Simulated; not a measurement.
# PBE-QIDH/cc-pVDZ run of C3H6F2 (SMILES FCCCF)

What is the electronic atomisation energy of C3H6F2 at PBE-QIDH/cc-pVDZ? 

The results are computed with an electronic-structure code.

**1. The system as given**

C3H6F2: 11 atoms, total charge 0, spin state singlet. As SMILES, `FCCCF`. The coordinates come from a PBE0-D4/def2-TZVP relaxation. This is one conformer, not always the lowest.

Bond lengths: F1–C2 1.383 Å, C2–C3 1.509 Å, C3–C4 1.507 Å, C4–F5 1.386 Å, C2–H6 1.096 Å, C2–H7 1.093 Å, C3–H8 1.093 Å, C3–H9 1.095 Å, C4–H10 1.095 Å, C4–H11 1.093 Å. Some angles: F1–C2–C3 109.8°, C2–C3–C4 112.4°, C3–C4–F5 110.3°, F1–C2–H6 107.7°, F1–C2–H7 107.9°, C3–C2–H6 111.1°, C3–C2–H7 111.3°, C2–C3–H8 109.6°, C2–C3–H9 109.3°, C4–C3–H8 109.6°.

**2. The energy at PBE-QIDH/cc-pVDZ**

Input file job.yaml:

```yaml
crystal:
  periodic: [false, false, false]
  atoms:
    - {symbol: F, position_ang: [-1.964400, 1.432700, -0.107100]}
    - {symbol: C, position_ang: [-0.715300, 1.000700, 0.300600]}
    - {symbol: C, position_ang: [-0.375000, -0.298800, -0.387800]}
    - {symbol: C, position_ang: [0.967500, -0.838200, 0.034700]}
    - {symbol: F, position_ang: [1.975600, 0.040200, -0.331200]}
    - {symbol: H, position_ang: [-0.744500, 0.875300, 1.388600]}
    - {symbol: H, position_ang: [0.008000, 1.781800, 0.054100]}
    - {symbol: H, position_ang: [-0.388200, -0.154300, -1.471600]}
    - {symbol: H, position_ang: [-1.138100, -1.046200, -0.147100]}
    - {symbol: H, position_ang: [1.026200, -0.968100, 1.120800]}
    - {symbol: H, position_ang: [1.173400, -1.798000, -0.445900]}
basis:
  gaussian:
    orbitals: cc-pVDZ
correlation:
  frozen_orbitals: {C: 1, F: 1, H: 0}
output: {orbitals: {seedname: orbitals}}
accuracy: high
hamiltonian:
  xc: {name: PBE-QIDH}
```

Launch:

```bash
dft run job.yaml --threads 1 --pin off --max-ram 3480MiB --events-out events.jsonl --progress --plain --runs-dir runs
```

The log of the run:

```text
Warning: RAYON_NUM_THREADS=1 ignored (pool sized by the plan → 1); use --threads N
Functional definition: PBE-QIDH
  name "PBE-QIDH"
  parameter a = 3^(-1/3)
  parameter c = 1/3
  exchange = (1 - a)*pbe_x + a*exact_x
  correlation = (1 - c)*pbe_c + c*(mp2_os + mp2_ss)
2402 factors; integrals over basis functions are off by at most 3.6e-9 eV
mean field evaluation 1: about -8620.5848 eV, gradient 2.9e1 eV
mean field evaluation 2: about -8620.7266 eV, gradient 2.9e1 eV
mean field evaluation 4: about -8622.5286 eV, gradient 2.9e0 eV
mean field evaluation 8: about -8622.5477 eV, gradient 2.9e-2 eV
mean field evaluation 16: about -8622.5477 eV, gradient 7.7e-6 eV
mean field -8622.54773663 eV, -316.8727847482 hartree, gradient 2.9e-8 eV, S^2 0.000000; 0 other end points of the search recorded, 0 dependent functions left out
5 core orbitals not correlated: weight in the atoms' cores, before any rotation towards them, 1.000 or more for the frozen orbitals, at most 0.000 for the correlated occupied ones
reference -8622.54773750 eV, -316.8727847803 hartree; 16, 16 occupied and 79, 79 virtual orbitals, 2402 factors
second order -24.14876449 eV of doubles, -0.00000000 eV of singles
Total energy: -8630.59732566 eV, -317.1686016891 hartree
```

It took 14 s on 1 thread of Arm Neoverse V1, shared host; peak memory 0.36 GiB.

**3. The C atom at the same level**

Input file molecule.yaml:

```yaml
crystal:
  periodic: [false, false, false]
  atoms:
    - {symbol: C, position_ang: [0.000000, 0.000000, 0.000000]}
basis:
  gaussian:
    orbitals: cc-pVDZ
magnetization:
  spin_polarized: true
  initial_magnetization: 2
hamiltonian:
  xc: {name: PBE-QIDH}
correlation:
  frozen_orbitals: {C: 1}
accuracy: high
```

Run the same way, it converges to -37.78950 Eh (log not shown).

**4. The F atom, same level**

Input file in.yaml:

```yaml
crystal:
  periodic: [false, false, false]
  atoms:
    - symbol: F
      position_ang: [0.000000, 0.000000, 0.000000]
basis:
  gaussian:
    orbitals: cc-pVDZ
magnetization:
  spin_polarized: true
  initial_magnetization: 1
hamiltonian:
  xc: {name: PBE-QIDH}
correlation:
  frozen_orbitals: {F: 1}
accuracy: high
```

Run the same way, it converges to -99.60840 Eh (log not shown).

**5. The H atom, same level**

Input file run.yaml:

```yaml
crystal:
  periodic: [false, false, false]
  atoms:
    - {symbol: H, position_ang: [0.000000, 0.000000, 0.000000]}
basis:
  gaussian: {orbitals: cc-pVDZ}
magnetization: {spin_polarized: true, initial_magnetization: 1}
hamiltonian: {xc: {name: PBE-QIDH}}
correlation: {frozen_orbitals: {H: 0}}
accuracy: high
```

Run the same way, it converges to -0.50124 Eh (log not shown).

**6. Summary of results**

At PBE-QIDH/cc-pVDZ, 5 core orbitals frozen:

| quantity | value |
| --- | --- |
| molecule: total energy | -317.16860 Eh |
| molecule: HOMO energy (SCF part's orbitals) | -11.88 eV |
| molecule: LUMO energy (SCF part's orbitals) | 3.49 eV |
| molecule: HOMO–LUMO gap (SCF part's orbitals) | 15.36 eV |
| C atom: total energy | -37.78950 Eh |
| C atom: ⟨S²⟩ | 2.004 |
| F atom: total energy | -99.60840 Eh |
| F atom: ⟨S²⟩ | 0.751 |
| H atom: total energy | -0.50124 Eh |
| H atom: ⟨S²⟩ | 0.750 |
| electronic atomisation energy | 42.881 eV |

What this shows: Taking the molecule apart into free atoms costs 42.88 eV (4137 kJ/mol), before zero-point energy and without spin-orbit coupling.
